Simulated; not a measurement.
# Sr3BiN: a trial structure relaxed, part 2 of 2

Where does Sr3BiN go from the start given, tetragonal perovskite type (P4mm, No. 99)?

DFT PBE, scalar-relativistic, plane waves, PAW. The steps go on from the part before.

### Step 4. Relaxing cell and atoms

input.yaml reads:

```yaml
crystal:
  lattice:
    - [5.2477548211, 0.0, 0.0]
    - [0.0, 5.2477548211, 0.0]
    - [0.0, 0.0, 5.2477548211]
  atoms:
    - { symbol: Sr, position: [0.5, 0.5, 0.0] }
    - { symbol: Sr, position: [0.0, 0.5, 0.5] }
    - { symbol: Sr, position: [0.5, 0.0, 0.5] }
    - { symbol: Bi, position: [0.0, 0.0, 0.0] }
    - { symbol: "N", position: [0.5, 0.5, 0.5] }
basis:
  ecutwfc: 420
kpoints:
  mp_grid: { grid: [8, 8, 8] }
hamiltonian:
  xc: pbe
scf:
  occupations: { method: gaussian, width: 0.01 }
output:
  forces: true
  stress: true
  eigenvalues: true
relax:
  adjacent_minimum: "off"
  f_tol: 0.01
  max_steps: 80
  cell: { stress_tol: 0.05 }
```

Started as:

```
> dft run input.yaml --threads 1 --pin off --max-ram 2560MiB --backend cpu --events-out ev --progress --plain --runs-dir out
```

The program printed, shortened:

```text
Warning: RAYON_NUM_THREADS=1 ignored (pool sized by the plan → 1); use --threads N
[...]
Pseudopotentials: kind: paw
Pseudopotential: Sr, paw, valence charge 10, recommended cutoff 420 eV (normal), Sr.paw
Pseudopotential: Bi, paw, valence charge 15, recommended cutoff 420 eV (normal), Bi.paw
Pseudopotential: N, paw, valence charge 5, recommended cutoff 420 eV (normal), N.paw
Functional definition: PBE
[...]
Crystal: 5 atoms, lattice volume = 144.518 Å³
Basis set: ecut = 420 eV, 2801 PW (Γ), exchange–correlation on 72×72×72 points (8 copies of the dense FFT grid, shifted against one another)
Bands: 30, of which v1, the nominal top of the filled ones, is band 25 counted from 1 (24 counted from 0)
Symmetry: 48 space group operations
Space group: Pm-3m (ITA 221), of the structure as read, at distance tolerance 5.2e-5 Å
k-points: 35 of 512
[...]
--- Stress (GPa, compression-positive) ---
       -0.030458       0.000000       0.000000
        0.000000      -0.030458       0.000000
        0.000000       0.000000      -0.030458
  P = ⅓ Tr σ = -0.0305 GPa (-0.305 kbar)
--- Band table (eV; the first three rows and the last of 35) ---
[...]
--- Relaxed structure (2 steps of the walk, 2 accepted, 1 SCFs on fresh bases) ---
  F+E_penalty+E_count = -23417.58007877 eV   max|allowed force component| = 6.620e-30 eV/Å   (the final SCF, on the basis selected at the relaxed cell)
  cell:  # Å, volume = 144.8094 Å³
    - [5.251284865873262, -1.6550960459577808e-35, 4.012354050806741e-35]
    - [-1.6550960459577808e-35, 5.251284865873262, 0.0]
    - [4.012354050806741e-35, 0.0, 5.251284865873262]
  atoms:
    - { symbol: Sr, position: [0.5, 0.5, -1.9114622288916264e-38] }
    - { symbol: Sr, position: [-9.676777533764084e-38, 0.5, 0.5] }
    - { symbol: Sr, position: [0.5, -2.7477269540318215e-38, 0.5] }
    - { symbol: Bi, position: [-9.079445587235469e-38, -1.8517290342388124e-38, 4.778655572229194e-39] }
    - { symbol: N, position: [0.5, 0.5, 0.5] }
```

Wall time 23 s (1 thread of Intel Xeon Platinum 8488C (Sapphire Rapids), shared host); peak memory 0.48 GiB.

Step by step:

| step | E - E(step 1) (eV/cell) | largest force component (eV/Å) | pressure (GPa) | volume (Å³) |
| --- | --- | --- | --- | --- |
| 1 | 0.0000 | 0.0000 | 0.06 | 144.52 |
| 2 | 0.0001 | 0.0000 | -0.03 | 144.81 |
| 3 | 0.0000 | 0.0000 | -0.03 | 144.81 |

Step 1 is the start. Step 3 repeats the geometry before it on a plane-wave basis chosen anew for that cell, so its energy need not be comparable with the rows above.

|  | before | after | change |
| --- | --- | --- | --- |
| a (Å) | 5.248 | 5.251 | +0.1 % |
| b (Å) | 5.248 | 5.251 | +0.1 % |
| c (Å) | 5.248 | 5.251 | +0.1 % |
| volume (Å³/atom) | 28.90 | 28.96 | +0.2 % |
| shortest distance (Å) | 2.624 | 2.626 | +0.1 % |
| space group (0.01 Å) | Pm-3m | Pm-3m | same |

Forces and stress were held to the start's 48 operations: a distortion of lower symmetry was not tested.

### Step 5. Results

The summary covers parts 1 to 2. Changes of volume or cell count from the first structure of part 1.

Formation energies count from the elements, computed with the same settings in runs not shown here.

```
                          quantity                                                                      value
                              cell  a = 5.251 Å, b = 5.251 Å, c = 5.251 Å, α = 90.00°, β = 90.00°, γ = 90.00°
                       space group                                                            Pm-3m (No. 221)
                            volume                                                              28.96 Å³/atom
                   gap on the mesh                                                                    0.30 eV
formation energy from the elements                                                             -0.871 eV/atom
```

The structure ended in another space group than at the start: P4mm to Pm-3m. With -0.87 eV/atom it lies under the elements, which doesn't yet make it stable against other compounds of them. Spin-orbit coupling is left out, which matters for the bands of Bi.
